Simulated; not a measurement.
**CaGe2: other elements on the same sites**

Program: an electronic-structure code. Level of theory: DFT PBE, scalar-relativistic, plane waves, PAW. These are calculated values, not measurements.

## Step 1: Starting point

It takes space group P-3m1 (No. 164, trigonal). Conventional cell: a = 4.058 Å, b = 4.058 Å, c = 4.966 Å, α = 90.00°, β = 90.00°, γ = 120.00°. Around Ca (site symmetry -3m) lie 6 Ge at 3.05 Å. Around Ge (site symmetry 3m) lie 3 Ge at 2.57 Å.

Coordinates:

```
CELL_PARAMETERS angstrom
4.05773 0.00000 0.00000
-2.02886 3.51409 0.00000
0.00000 0.00000 4.96641
ATOMIC_POSITIONS crystal
Ca 0.00000 0.00000 0.00000
Ge 0.66667 0.33333 0.60584
Ge 0.33333 0.66667 0.39416
```

It goes back to a database entry, which need not be the stable form.

It is the result of an earlier relaxation at this level (volume 23.61 Å³/atom; gap on the mesh: none (metal)).

## Step 2: Swap Ca → Sr, Ge → Pb

SrPb2 starts from the relaxed positions of CaGe2, with all lengths scaled by 1.114 from the atoms' radii.

## Step 3: A first look on a coarse mesh (SrPb2)

Contents of input.yaml:

```yaml
crystal:
  lattice:
    - [4.520709299, 0.0, 0.0]
    - [-2.2603546495, 3.9150490961, 0.0]
    - [0.0, 0.0, 5.5330680931]
  atoms:
    - { symbol: Sr, position: [0.0, 0.0, 0.0] }
    - { symbol: Pb, position: [0.6666666667, 0.3333333333, 0.6058447807] }
    - { symbol: Pb, position: [0.3333333333, 0.6666666667, 0.3941552193] }
basis:
  ecutwfc: 420
kpoints:
  mp_grid: { grid: [6, 6, 4] }
hamiltonian:
  xc: pbe
scf:
  occupations: { method: gaussian, width: 0.1 }
output:
  forces: true
  stress: true
  eigenvalues: true
```

Q: Estimate wall time and peak memory on 1 thread of an Arm CPU, shared host.

About 4 s, with a peak of 0.35 GiB.
